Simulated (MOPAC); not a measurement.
**GeH3SCl (SMILES [SH][GeH2][Cl]) at PM6**

Aim: the vertical ionisation energy of GeH3SCl at PM6, from 2 runs. 

The calculation is run with MOPAC 23.2.5.

6 further runs of the same task are left out: 6 set aside as unsound or not needed.

### 1 The molecule

The species is GeH3SCl (6 atoms), meant as a singlet with charge 0. SMILES: `[SH][GeH2][Cl]`. Geometry: optimised at PM6. This is one conformer, not always the lowest.

Bond lengths: S1–Ge2 2.228 Å, Ge2–Cl3 2.183 Å, S1–H4 1.354 Å, Ge2–H5 1.508 Å, Ge2–H6 1.509 Å. Angles: S1–Ge2–Cl3 109.8°, S1–Ge2–H5 111.0°, S1–Ge2–H6 106.3°, Cl3–Ge2–H5 103.9°, Cl3–Ge2–H6 105.5°, Ge2–S1–H4 101.9°, H5–Ge2–H6 120.0°.

### 2 The harmonic vibrations at PM6

Contents of mol.mop:

```
PM6 THERMO FORCE AUX(PRECISION=9) THREADS=1
ClGeH3S

S     -1.150059 +1    -1.334853 +1    -0.101175 +1
Ge     0.476437 +1     0.134571 +1     0.300284 +1
Cl    -0.348227 +1     2.155626 +1     0.344708 +1
H     -1.560924 +1    -0.965495 +1    -1.337672 +1
H      1.464232 +1     0.170663 +1    -0.838770 +1
H      0.955083 +1    -0.135840 +1     1.705157 +1
```

The run is started by

```console
mopac mol.mop
```

mol.out:

```text
MOPAC v23.2.5
PM6 CALCULATION RESULTS
[...]
           Empirical Formula: H3 S Ge Cl  =     6 atoms
      MOLECULAR POINT GROUP   :   C1
[...]
 DIPOLE           X         Y         Z       TOTAL
 POINT-CHG.     1.123    -2.790    -1.134     3.214
 HYBRID        -0.308     0.548     0.232     0.670
 SUM            0.816    -2.242    -0.902     2.551
          GRADIENT NORM =   0.05899
[...]
          ZERO POINT ENERGY      16.504 KCAL/MOL
[...]
 FREQUENCY           122.73         S 1 -- Ge2         +36.0% (135.7%)      1.9%
[...]
 FREQUENCY           142.97         S 1 -- H 4         +55.4% ( 93.9%)      0.1%
[...]
 FREQUENCY           777.23         Ge2 -- H 6         +46.7% ( 55.4%)      0.1%
[...]
 FREQUENCY          2289.86         Ge2 -- H 5         +51.3% ( 72.7%)     99.7%
[...]
 FREQUENCY          2346.93         Ge2 -- H 6         +51.4% ( 70.5%)     99.7%
[...]
 FREQUENCY          2672.99         S 1 -- H 4         +99.9% (100.0%)    100.0%
[...]
   TEMP. (K)   PARTITION FUNCTION   H.O.F.    ENTHALPY  HEAT CAPACITY ENTROPY
                                   KCAL/MOL   CAL/MOLE    CAL/K/MOL  CAL/K/MOL
 298.00  VIB.     0.8431D+01                  1729.7552    11.6569    10.0412
         ROT.     0.1583D+06                   888.2803     2.9808    26.7723
         INT.     0.1335D+07                  2618.0355    14.6377    36.8135
         TRA.     0.1655D+28                  1480.4672     4.9680    40.7846
         TOT.                      -29.703    4098.5027    19.6057    77.5980
 200.00  VIB.     0.3274D+01                   742.0469     8.2510     6.0673
         ROT.     0.8704D+05                   596.1613     2.9808    25.5836
[...]
           FORCE CONSTANT IN CARTESIAN COORDINATES (Millidynes/A)
    ATOM   CHEMICAL       X               Y               Z
   NUMBER   SYMBOL  FORCE CONSTANT  FORCE CONSTANT  FORCE CONSTANT
      1       S        2.702726        0.974260        3.384291
      2      Ge        3.023566        2.681145        4.734420
      3      Cl        0.363368        1.999325        0.129703
      4       H        0.479157        0.814308        3.128151
      5       H        0.591161        0.672827        2.351053
      6       H        0.454189        0.668496        2.491307
[...]
 * JOB ENDED NORMALLY *
[...]
```

It took 0.12 s on 1 thread of Arm Neoverse V2, shared host.

### 3 The doublet cation: the energy at PM6

Contents of job.mop:

```
PM6 UHF CHARGE=1 DOUBLET DISP 1SCF AUX(PRECISION=9) THREADS=1
PM6 energy

S -1.150059 1 -1.334853 1 -0.101175 1
Ge 0.476437 1 0.134571 1 0.300284 1
Cl -0.348227 1 2.155626 1 0.344708 1
H -1.560924 1 -0.965495 1 -1.337672 1
H 1.464232 1 0.170663 1 -0.838770 1
H 0.955083 1 -0.135840 1 1.705157 1
```

The run is started by

```console
mopac job.mop
```

job.out:

```text
MOPAC v23.2.5
PM6 CALCULATION RESULTS
[...]
           Empirical Formula: H3 S Ge Cl  =     6 atoms
      MOLECULAR POINT GROUP   :   C1
[...]
     SCF FIELD WAS ACHIEVED
[...]
                              SUM =        183.65811 KCAL/MOL = FINAL HEAT OF FORMATION
          TOTAL ENERGY            =       -541.89736 EV
          ELECTRONIC ENERGY       =      -1258.83444 EV
          CORE-CORE REPULSION     =        716.93708 EV
          COSMO AREA              =        122.08 SQUARE ANGSTROMS
          COSMO VOLUME            =        112.51 CUBIC ANGSTROMS
          IONIZATION POTENTIAL    =         15.261312 EV
          ALPHA SOMO LUMO (EV)    =        -15.295 -6.868
          BETA  SOMO LUMO (EV)    =        -15.261 -8.830
          NO. OF ALPHA ELECTRONS  =         10
          NO. OF BETA  ELECTRONS  =          9
          MOLECULAR WEIGHT        =        143.1267         POINT GROUP:  C1
[...]
                             CARTESIAN COORDINATES
   1    S       -1.150059000    -1.334853000    -0.101175000
   2   Ge        0.476437000     0.134571000     0.300284000
   3   Cl       -0.348227000     2.155626000     0.344708000
   4    H       -1.560924000    -0.965495000    -1.337672000
   5    H        1.464232000     0.170663000    -0.838770000
   6    H        0.955083000    -0.135840000     1.705157000
           Empirical Formula: H3 S Ge Cl  =     6 atoms
      MOLECULAR POINT GROUP   :   C1
[...]
              NET ATOMIC CHARGES AND DIPOLE CONTRIBUTIONS
  ATOM NO.   TYPE          CHARGE      No. of ELECS.   s-Pop       p-Pop       d-Pop
    1          S           0.328936        5.6711     1.90484     3.59642     0.16980
    2         Ge           0.409081        3.5909     1.21682     2.37410
    3         Cl          -0.164861        7.1649     1.99799     5.16347     0.00341
    4          H           0.215005        0.7850     0.78499
    5          H           0.106658        0.8933     0.89334
    6          H           0.105181        0.8948     0.89482
 DIPOLE           X         Y         Z       TOTAL
 POINT-CHG.    -0.522    -5.955    -1.809     6.245
 HYBRID        -0.851     0.030     0.183     0.871
 SUM           -1.373    -5.925    -1.627     6.296
[...]
                    (S**2)  =    0.763424
[...]
 * JOB ENDED NORMALLY *
[...]
```

It took 0.04 s on 1 thread of Arm Neoverse V2, shared host.

### 4 Outcome

At PM6:

```
                                          quantity           value
                     run 2, PM6: heat of formation  -29.7 kcal/mol
            run 2, PM6: lowest harmonic wavenumber        123 cm⁻¹
           run 2, PM6: highest harmonic wavenumber       2673 cm⁻¹
                     run 2, PM6: zero-point energy     69.1 kJ/mol
                      doublet cation: total energy    -19.91436 Eh
        doublet cation: HOMO energy (over α and β)       -15.26 eV
        doublet cation: LUMO energy (over α and β)        -8.83 eV
                 doublet cation: heat of formation  183.7 kcal/mol
                              doublet cation: ⟨S²⟩           0.763
vertical ionisation energy (to the doublet cation)        9.252 eV
```

**Reading.** Removing an electron at fixed nuclei costs 9.25 eV (213 kcal/mol). All 12 modes (run 2, PM6) are real, so the shape is a minimum at this level.
